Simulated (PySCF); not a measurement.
# Zr: excitation energies in aug-cc-pVTZ-PP plus 1 even-tempered diffuse shell per l with ECP28, part 2 of 2

Wanted: the excitation energy of zirconium, up a ladder of methods.

PySCF 2.14.0; aug-cc-pVTZ-PP plus 1 even-tempered diffuse shell per l with ECP28, scalar relativity through the core potential. The scripts are equivalent inputs of a driver's runs. Earlier steps stand in the parts before.

## Step 3: Zr [Kr] 4d2 5s1 5p1, method by method

#### UHF

Contents of input.py:

```python
from pyscf import gto, scf, dft, mp, cc
import basis_set_exchange as bse
txt = bse.get_basis("aug-cc-pVTZ-PP", elements=["Zr"], fmt="nwchem", header=False, augment_diffuse=1)
cut = txt.index("\nECP")
mol = gto.M(atom="Zr 0 0 0", charge=0, spin=4, symmetry="D2h",
            basis=gto.basis.parse(txt[:cut]),
            ecp={"Zr": gto.basis.parse_ecp(txt[cut:])})
mf = scf.UHF(mol)
mf.irrep_nelec = {'Ag': (3, 1), 'B1g': (1, 0), 'B1u': (1, 1), 'B2u': (2, 1), 'B3u': (1, 1)}
mf.kernel()
```

Standard output:

```text
damping factor = 0
level_shift factor = 0
DIIS = <class 'pyscf.scf.diis.CDIIS'>
diis_start_cycle = 1
diis_space = 10
diis_damp = 0
SCF conv_tol = 1e-09
SCF conv_tol_grad = None
number electrons alpha = 8  beta = 4
cycle= 1 E= -46.273988612176  delta_E= -0.00811  |g|= 0.0289  |ddm|= 0.0838
cycle= 2 E= -46.274801250132  delta_E= -0.000813  |g|= 0.00939  |ddm|= 0.0368
cycle= 3 E= -46.2750810967074  delta_E= -0.00028  |g|= 0.00445  |ddm|= 0.0308
cycle= 4 E= -46.275249308814  delta_E= -0.000168  |g|= 0.00235  |ddm|= 0.0337
cycle= 5 E= -46.2753009257415  delta_E= -5.16e-05  |g|= 0.0012  |ddm|= 0.0224
cycle= 6 E= -46.2753115344411  delta_E= -1.06e-05  |g|= 0.000842  |ddm|= 0.00946
cycle= 7 E= -46.2753188289857  delta_E= -7.29e-06  |g|= 0.000619  |ddm|= 0.00834
cycle= 8 E= -46.2753261165637  delta_E= -7.29e-06  |g|= 0.000194  |ddm|= 0.0145
cycle= 9 E= -46.2753265925255  delta_E= -4.76e-07  |g|= 3.46e-05  |ddm|= 0.00423
cycle= 10 E= -46.2753265990179  delta_E= -6.49e-09  |g|= 6.6e-06  |ddm|= 0.000424
cycle= 11 E= -46.2753265991059  delta_E= -8.8e-11  |g|= 1.52e-06  |ddm|= 4.84e-05
converged SCF energy = -46.2753265991059  <S^2> = 6.0048325  2S+1 = 5.0019326
```

CPU time 4.4 s on a shared host, the integrals not counted.

The occupied shells:

```tsv
shell	electrons	mean orbital energy (eV)	spread (eV)	rms radius (bohr)
4s α	1	-70.136	0	1.31
4s β	1	-67.728	0	1.31
4p α	3	-43.116	0.175	1.48
4p β	3	-39.990	0.250	1.48
4d α	2	-9.827	0.165	2.39
5s α	1	-8.098	0	4.04
5p α	1	-4.579	0	5.12
```

⟨S²⟩ = 6.005, ⟨L²⟩ = 14.06.

⟨L²⟩ = 14.06 against 20 for a pure G term, so this real determinant mixes terms. Energies and moments cover only the electrons outside the core potential.

#### LDA

input.py, as changed from the run before:

```diff
@@ -7,3 +7,3 @@
             ecp={"Zr": gto.basis.parse_ecp(txt[cut:])})
-mf = scf.UHF(mol)
+mf = dft.UKS(mol, xc="LDA,VWN")
 mf.irrep_nelec = {'Ag': (3, 1), 'B1g': (1, 0), 'B1u': (1, 1), 'B2u': (2, 1), 'B3u': (1, 1)}
```

Standard output:

```text
damping factor = 0
level_shift factor = 0
DIIS = <class 'pyscf.scf.diis.CDIIS'>
diis_start_cycle = 1
diis_space = 10
diis_damp = 0
SCF conv_tol = 1e-09
SCF conv_tol_grad = None
number electrons alpha = 8  beta = 4
XC functionals = LDA,VWN
    P. A. M. Dirac.,  Math. Proc. Cambridge Philos. Soc. 26, 376 (1930)
    F. Bloch.,  Z. Phys. 57, 545 (1929)
    S. H. Vosko, L. Wilk, and M. Nusair.,  Can. J. Phys. 58, 1200 (1980)
cycle= 1 E= -46.5405709246323  delta_E= -0.00447  |g|= 0.036  |ddm|= 0.448
cycle= 2 E= -46.5399119008238  delta_E= 0.000659  |g|= 0.0424  |ddm|= 0.419
cycle= 3 E= -46.5414364351146  delta_E= -0.00152  |g|= 0.00467  |ddm|= 0.265
cycle= 4 E= -46.5414468835327  delta_E= -1.04e-05  |g|= 0.00181  |ddm|= 0.0131
cycle= 5 E= -46.5414485660019  delta_E= -1.68e-06  |g|= 0.000513  |ddm|= 0.00636
cycle= 6 E= -46.5414487514867  delta_E= -1.85e-07  |g|= 0.000144  |ddm|= 0.00162
cycle= 7 E= -46.5414487640326  delta_E= -1.25e-08  |g|= 8.75e-06  |ddm|= 0.000512
cycle= 8 E= -46.5414487640771  delta_E= -4.45e-11  |g|= 1.03e-06  |ddm|= 3.08e-05
converged SCF energy = -46.5414487640771  <S^2> = 6.0003152  2S+1 = 5.0001261
```

CPU time 1.4 s on a shared host, the integrals not counted.

#### PBE

input.py, as changed from the run before:

```diff
@@ -7,3 +7,3 @@
             ecp={"Zr": gto.basis.parse_ecp(txt[cut:])})
-mf = dft.UKS(mol, xc="LDA,VWN")
+mf = dft.UKS(mol, xc="PBE")
 mf.irrep_nelec = {'Ag': (3, 1), 'B1g': (1, 0), 'B1u': (1, 1), 'B2u': (2, 1), 'B3u': (1, 1)}
```

Standard output:

```text
damping factor = 0
level_shift factor = 0
DIIS = <class 'pyscf.scf.diis.CDIIS'>
diis_start_cycle = 1
diis_space = 10
diis_damp = 0
SCF conv_tol = 1e-09
SCF conv_tol_grad = None
number electrons alpha = 8  beta = 4
XC functionals = PBE
    J. P. Perdew, K. Burke, and M. Ernzerhof.,  Phys. Rev. Lett. 77, 3865 (1996)
    J. P. Perdew, K. Burke, and M. Ernzerhof.,  Phys. Rev. Lett. 78, 1396 (1997)
    J. P. Perdew, K. Burke, and M. Ernzerhof.,  Phys. Rev. Lett. 77, 3865 (1996)
    J. P. Perdew, K. Burke, and M. Ernzerhof.,  Phys. Rev. Lett. 78, 1396 (1997)
cycle= 1 E= -46.6838035706385  delta_E= -0.00474  |g|= 0.0232  |ddm|= 0.406
cycle= 2 E= -46.683944354292  delta_E= -0.000141  |g|= 0.0144  |ddm|= 0.123
cycle= 3 E= -46.6840752394708  delta_E= -0.000131  |g|= 0.0025  |ddm|= 0.0507
cycle= 4 E= -46.6840793182634  delta_E= -4.08e-06  |g|= 0.00107  |ddm|= 0.0114
cycle= 5 E= -46.6840798661255  delta_E= -5.48e-07  |g|= 0.000233  |ddm|= 0.00287
cycle= 6 E= -46.6840799039756  delta_E= -3.79e-08  |g|= 5.05e-05  |ddm|= 0.000919
cycle= 7 E= -46.6840799053947  delta_E= -1.42e-09  |g|= 1.63e-06  |ddm|= 0.000162
cycle= 8 E= -46.6840799053989  delta_E= -4.21e-12  |g|= 2.77e-07  |ddm|= 1.37e-05
converged SCF energy = -46.6840799053989  <S^2> = 6.0007112  2S+1 = 5.0002845
```

CPU time 2.2 s on a shared host, the integrals not counted.

#### PBE0

input.py, as changed from the run before:

```diff
@@ -7,3 +7,3 @@
             ecp={"Zr": gto.basis.parse_ecp(txt[cut:])})
-mf = dft.UKS(mol, xc="PBE")
+mf = dft.UKS(mol, xc="PBE0")
 mf.irrep_nelec = {'Ag': (3, 1), 'B1g': (1, 0), 'B1u': (1, 1), 'B2u': (2, 1), 'B3u': (1, 1)}
```

Standard output:

```text
damping factor = 0
level_shift factor = 0
DIIS = <class 'pyscf.scf.diis.CDIIS'>
diis_start_cycle = 1
diis_space = 10
diis_damp = 0
SCF conv_tol = 1e-09
SCF conv_tol_grad = None
number electrons alpha = 8  beta = 4
XC functionals = PBE0
    C. Adamo and V. Barone.,  J. Chem. Phys. 110, 6158 (1999)
    M. Ernzerhof and G. E. Scuseria.,  J. Chem. Phys. 110, 5029 (1999)
cycle= 1 E= -46.6747284656421  delta_E= -0.00414  |g|= 0.0136  |ddm|= 0.258
cycle= 2 E= -46.6749452891329  delta_E= -0.000217  |g|= 0.00707  |ddm|= 0.0824
cycle= 3 E= -46.6750093874867  delta_E= -6.41e-05  |g|= 0.0024  |ddm|= 0.0326
cycle= 4 E= -46.6750591526253  delta_E= -4.98e-05  |g|= 0.00172  |ddm|= 0.0286
cycle= 5 E= -46.6751071199999  delta_E= -4.8e-05  |g|= 0.00073  |ddm|= 0.0385
cycle= 6 E= -46.6751163314971  delta_E= -9.21e-06  |g|= 0.000252  |ddm|= 0.0211
cycle= 7 E= -46.6751169168196  delta_E= -5.85e-07  |g|= 0.000119  |ddm|= 0.00464
cycle= 8 E= -46.6751170653607  delta_E= -1.49e-07  |g|= 5.8e-05  |ddm|= 0.00155
cycle= 9 E= -46.6751171046915  delta_E= -3.93e-08  |g|= 5.45e-06  |ddm|= 0.0014
cycle= 10 E= -46.6751171051454  delta_E= -4.54e-10  |g|= 8.9e-07  |ddm|= 0.00015
converged SCF energy = -46.6751171051454  <S^2> = 6.0013069  2S+1 = 5.0005227
```

CPU time 4.3 s on a shared host, the integrals not counted.

#### r2SCAN

input.py, as changed from the run before:

```diff
@@ -7,3 +7,3 @@
             ecp={"Zr": gto.basis.parse_ecp(txt[cut:])})
-mf = dft.UKS(mol, xc="PBE0")
+mf = dft.UKS(mol, xc="R2SCAN")
 mf.irrep_nelec = {'Ag': (3, 1), 'B1g': (1, 0), 'B1u': (1, 1), 'B2u': (2, 1), 'B3u': (1, 1)}
```

Standard output:

```text
damping factor = 0
level_shift factor = 0
DIIS = <class 'pyscf.scf.diis.CDIIS'>
diis_start_cycle = 1
diis_space = 10
diis_damp = 0
SCF conv_tol = 1e-09
SCF conv_tol_grad = None
number electrons alpha = 8  beta = 4
XC functionals = R2SCAN
    J. W. Furness, A. D. Kaplan, J. Ning, J. P. Perdew, and J. Sun.,  J. Phys. Chem. Lett. 11, 8208-8215 (2020)
    J. W. Furness, A. D. Kaplan, J. Ning, J. P. Perdew, and J. Sun.,  J. Phys. Chem. Lett. 11, 9248-9248 (2020)
    J. W. Furness, A. D. Kaplan, J. Ning, J. P. Perdew, and J. Sun.,  J. Phys. Chem. Lett. 11, 8208-8215 (2020)
    J. W. Furness, A. D. Kaplan, J. Ning, J. P. Perdew, and J. Sun.,  J. Phys. Chem. Lett. 11, 9248-9248 (2020)
cycle= 1 E= -46.7067529943076  delta_E= -0.00603  |g|= 0.0165  |ddm|= 0.389
cycle= 2 E= -46.7068884713132  delta_E= -0.000135  |g|= 0.00912  |ddm|= 0.0782
cycle= 3 E= -46.706942396883  delta_E= -5.39e-05  |g|= 0.00215  |ddm|= 0.0343
cycle= 4 E= -46.7069494729751  delta_E= -7.08e-06  |g|= 0.000946  |ddm|= 0.0128
cycle= 5 E= -46.7069508640014  delta_E= -1.39e-06  |g|= 0.000384  |ddm|= 0.00506
cycle= 6 E= -46.7069513442624  delta_E= -4.8e-07  |g|= 7.12e-05  |ddm|= 0.00475
cycle= 7 E= -46.7069513562791  delta_E= -1.2e-08  |g|= 7.07e-06  |ddm|= 0.000814
cycle= 8 E= -46.7069513563772  delta_E= -9.82e-11  |g|= 8.28e-07  |ddm|= 5.64e-05
converged SCF energy = -46.7069513563772  <S^2> = 6.0015738  2S+1 = 5.0006295
```

CPU time 4.8 s on a shared host, the integrals not counted.

#### BP86

input.py, as changed from the run before:

```diff
@@ -7,3 +7,3 @@
             ecp={"Zr": gto.basis.parse_ecp(txt[cut:])})
-mf = dft.UKS(mol, xc="R2SCAN")
+mf = dft.UKS(mol, xc="B88,P86")
 mf.irrep_nelec = {'Ag': (3, 1), 'B1g': (1, 0), 'B1u': (1, 1), 'B2u': (2, 1), 'B3u': (1, 1)}
```

Standard output:

```text
damping factor = 0
level_shift factor = 0
DIIS = <class 'pyscf.scf.diis.CDIIS'>
diis_start_cycle = 1
diis_space = 10
diis_damp = 0
SCF conv_tol = 1e-09
SCF conv_tol_grad = None
number electrons alpha = 8  beta = 4
XC functionals = B88,P86
    A. D. Becke.,  Phys. Rev. A 38, 3098 (1988)
    J. P. Perdew.,  Phys. Rev. B 33, 8822 (1986)
cycle= 1 E= -46.7384494982364  delta_E= -0.00488  |g|= 0.0239  |ddm|= 0.461
cycle= 2 E= -46.7385925068833  delta_E= -0.000143  |g|= 0.0156  |ddm|= 0.103
cycle= 3 E= -46.7387491193003  delta_E= -0.000157  |g|= 0.00225  |ddm|= 0.0579
cycle= 4 E= -46.7387516073086  delta_E= -2.49e-06  |g|= 0.001  |ddm|= 0.00905
cycle= 5 E= -46.7387520500291  delta_E= -4.43e-07  |g|= 0.000245  |ddm|= 0.00283
cycle= 6 E= -46.7387520856585  delta_E= -3.56e-08  |g|= 4.27e-05  |ddm|= 0.000767
cycle= 7 E= -46.7387520866695  delta_E= -1.01e-09  |g|= 1.38e-06  |ddm|= 0.000142
cycle= 8 E= -46.7387520866748  delta_E= -5.27e-12  |g|= 2.9e-07  |ddm|= 2.42e-05
converged SCF energy = -46.7387520866748  <S^2> = 6.0007035  2S+1 = 5.0002814
```

CPU time 2.7 s on a shared host, the integrals not counted.

#### wB97X

input.py, as changed from the run before:

```diff
@@ -7,3 +7,3 @@
             ecp={"Zr": gto.basis.parse_ecp(txt[cut:])})
-mf = dft.UKS(mol, xc="B88,P86")
+mf = dft.UKS(mol, xc="WB97X")
 mf.irrep_nelec = {'Ag': (3, 1), 'B1g': (1, 0), 'B1u': (1, 1), 'B2u': (2, 1), 'B3u': (1, 1)}
```

Standard output:

```text
damping factor = 0
level_shift factor = 0
DIIS = <class 'pyscf.scf.diis.CDIIS'>
diis_start_cycle = 1
diis_space = 10
diis_damp = 0
SCF conv_tol = 1e-09
SCF conv_tol_grad = None
number electrons alpha = 8  beta = 4
XC functionals = WB97X
    J.-D. Chai and M. Head-Gordon.,  J. Chem. Phys. 128, 084106 (2008)
cycle= 1 E= -46.6493133191555  delta_E= -0.00477  |g|= 0.0197  |ddm|= 0.244
cycle= 2 E= -46.6499321144974  delta_E= -0.000619  |g|= 0.00811  |ddm|= 0.0954
cycle= 3 E= -46.6501561561401  delta_E= -0.000224  |g|= 0.00513  |ddm|= 0.042
cycle= 4 E= -46.6503534084181  delta_E= -0.000197  |g|= 0.00384  |ddm|= 0.0377
cycle= 5 E= -46.6505936108935  delta_E= -0.00024  |g|= 0.00245  |ddm|= 0.0588
cycle= 6 E= -46.6507138476605  delta_E= -0.00012  |g|= 0.0014  |ddm|= 0.0509
cycle= 7 E= -46.6507377058478  delta_E= -2.39e-05  |g|= 0.00111  |ddm|= 0.0174
cycle= 8 E= -46.6507540271449  delta_E= -1.63e-05  |g|= 0.000878  |ddm|= 0.0142
cycle= 9 E= -46.6507632197668  delta_E= -9.19e-06  |g|= 0.000635  |ddm|= 0.0107
cycle= 10 E= -46.6507717731062  delta_E= -8.55e-06  |g|= 0.000313  |ddm|= 0.017
cycle= 11 E= -46.6507727853154  delta_E= -1.01e-06  |g|= 0.000328  |ddm|= 0.00734
cycle= 12 E= -46.6507728523941  delta_E= -6.71e-08  |g|= 0.000369  |ddm|= 0.00122
cycle= 13 E= -46.6507728659389  delta_E= -1.35e-08  |g|= 0.000116  |ddm|= 0.000385
cycle= 14 E= -46.6507728705333  delta_E= -4.59e-09  |g|= 3.05e-05  |ddm|= 0.000437
cycle= 15 E= -46.6507728712034  delta_E= -6.7e-10  |g|= 5.61e-05  |ddm|= 0.000139
cycle= 16 E= -46.6507728715873  delta_E= -3.84e-10  |g|= 1.84e-05  |ddm|= 8.48e-05
converged SCF energy = -46.6507728715873  <S^2> = 6.0012689  2S+1 = 5.0005075
```

It used 13 s of CPU time after the integrals (shared host).

#### MN15

input.py, as changed from the run before:

```diff
@@ -7,3 +7,3 @@
             ecp={"Zr": gto.basis.parse_ecp(txt[cut:])})
-mf = dft.UKS(mol, xc="WB97X")
+mf = dft.UKS(mol, xc="MN15")
 mf.irrep_nelec = {'Ag': (3, 1), 'B1g': (1, 0), 'B1u': (1, 1), 'B2u': (2, 1), 'B3u': (1, 1)}
```

Standard output:

```text
damping factor = 0
level_shift factor = 0
DIIS = <class 'pyscf.scf.diis.CDIIS'>
diis_start_cycle = 1
diis_space = 10
diis_damp = 0
SCF conv_tol = 1e-09
SCF conv_tol_grad = None
number electrons alpha = 8  beta = 4
XC functionals = MN15
    H. S. Yu, X. He, S. L. Li, and D. G. Truhlar.,  Chem. Sci. 7, 5032-5051 (2016)
    H. S. Yu, X. He, S. L. Li, and D. G. Truhlar.,  Chem. Sci. 7, 5032-5051 (2016)
cycle= 1 E= -46.5792890192729  delta_E= -0.00597  |g|= 0.0146  |ddm|= 1.15
cycle= 2 E= -46.5796974936576  delta_E= -0.000408  |g|= 0.00579  |ddm|= 0.132
cycle= 3 E= -46.579859564238  delta_E= -0.000162  |g|= 0.00412  |ddm|= 0.0373
cycle= 4 E= -46.5800183432137  delta_E= -0.000159  |g|= 0.00362  |ddm|= 0.0326
cycle= 5 E= -46.5802520686878  delta_E= -0.000234  |g|= 0.00334  |ddm|= 0.0507
cycle= 6 E= -46.580692849569  delta_E= -0.000441  |g|= 0.00299  |ddm|= 0.115
cycle= 7 E= -46.5807405295462  delta_E= -4.77e-05  |g|= 0.0029  |ddm|= 0.0191
cycle= 8 E= -46.5810742068049  delta_E= -0.000334  |g|= 0.00191  |ddm|= 0.124
cycle= 9 E= -46.5812068730128  delta_E= -0.000133  |g|= 0.000804  |ddm|= 0.0897
cycle= 10 E= -46.5812287772059  delta_E= -2.19e-05  |g|= 0.000366  |ddm|= 0.038
cycle= 11 E= -46.5812305794281  delta_E= -1.8e-06  |g|= 0.000104  |ddm|= 0.0179
cycle= 12 E= -46.5812306676721  delta_E= -8.82e-08  |g|= 5.12e-05  |ddm|= 0.00303
cycle= 13 E= -46.5812306711923  delta_E= -3.52e-09  |g|= 6.89e-06  |ddm|= 0.000452
cycle= 14 E= -46.5812306712822  delta_E= -8.99e-11  |g|= 1.2e-06  |ddm|= 7.05e-05
converged SCF energy = -46.5812306712822  <S^2> = 6.0006703  2S+1 = 5.0002681
```

It used 12 s of CPU time after the integrals (shared host).

#### MP2 (valence)

input.py, as changed from the run before:

```diff
@@ -7,4 +7,5 @@
             ecp={"Zr": gto.basis.parse_ecp(txt[cut:])})
-mf = dft.UKS(mol, xc="MN15")
+mf = scf.UHF(mol)
 mf.irrep_nelec = {'Ag': (3, 1), 'B1g': (1, 0), 'B1u': (1, 1), 'B2u': (2, 1), 'B3u': (1, 1)}
 mf.kernel()
+mp.UMP2(mf, frozen=4).kernel()
```

This step left no log, only its results.

CPU time 0.36 s on a shared host, the integrals not counted.

With 4 electrons correlated, the MP2 correlation energy is -0.01676 hartree (-0.01676 same spin, 0.00000 opposite spin); the SCS form gives -0.00559. Largest pairs of shells: 4d-5s -0.0066, 4d-5p -0.0047, 4d-4d -0.0038, 5s-5p -0.0017, 5s-5s 0.0000.

Radial density 4πr²ρ of Zr at UHF, the electrons outside the core potential:

```tsv
r (bohr)	density	spin density
0.0387	1.60e-05	0.000
0.0651	4.29e-05	0.000
0.110	0.000163	0.000
0.184	0.00132	0.000
0.310	0.0218	0.003
0.521	0.622	0.046
0.877	6.25	0.425
1.47	6.82	0.988
2.48	1.55	1.001
4.17	0.620	0.616
7.02	0.108	0.108
11.8	0.00210	0.002
```

## Step 4: Orbital energies side by side

Highest occupied Hartree-Fock shell of each state: Zr [Kr] 4d2 5s1 6s1 6s α at -2.102 eV; Zr [Kr] 4d2 5s1 5p1 5p α at -4.579 eV.

## Step 5: Differences of total energies

Excitation energy: Zr [Kr] 4d2 5s2 (3F) → Zr [Kr] 4d2 5s1 6s1 (5F).

```tsv
method	value (eV)
UHF	3.081
LDA	4.307
PBE	4.018
PBE0	3.917
r2SCAN	3.836
BP86	4.175
MN15	4.732
MP2 (valence)	3.934
SCS-MP2 (valence)	4.181
```

Excitation energy: Zr [Kr] 4d2 5s2 (3F) → Zr [Kr] 4d2 5s1 5p1 (high-spin determinant).

```tsv
method	value (eV)
UHF	0.823
LDA	2.130
PBE	1.909
PBE0	1.753
r2SCAN	1.582
BP86	1.997
wB97X	2.473
MN15	2.455
MP2 (valence)	1.626
SCS-MP2 (valence)	1.906
```

The determinant of Zr mixes LS terms, which raises its energy at the Hartree-Fock and MP2 levels.

The differences also use runs on Zr [Kr] 4d2 5s2 (3F), which are not shown here.

## Step 6: Summary of results

What follows sums up all 2 parts.

| quantity | value |
| --- | --- |
| excitation energy, Zr → [Kr] 4d2 5s1 6s1 | UHF 3.081, MP2 (valence) 3.934 eV |
| excitation energy, Zr → [Kr] 4d2 5s1 5p1 | UHF 0.823, MP2 (valence) 1.626 eV |

For the first difference the methods span 1.651 eV, from UHF (3.081) to MN15 (4.732). No reference value is at hand in this session. The basis is finite, and no extrapolation was made.
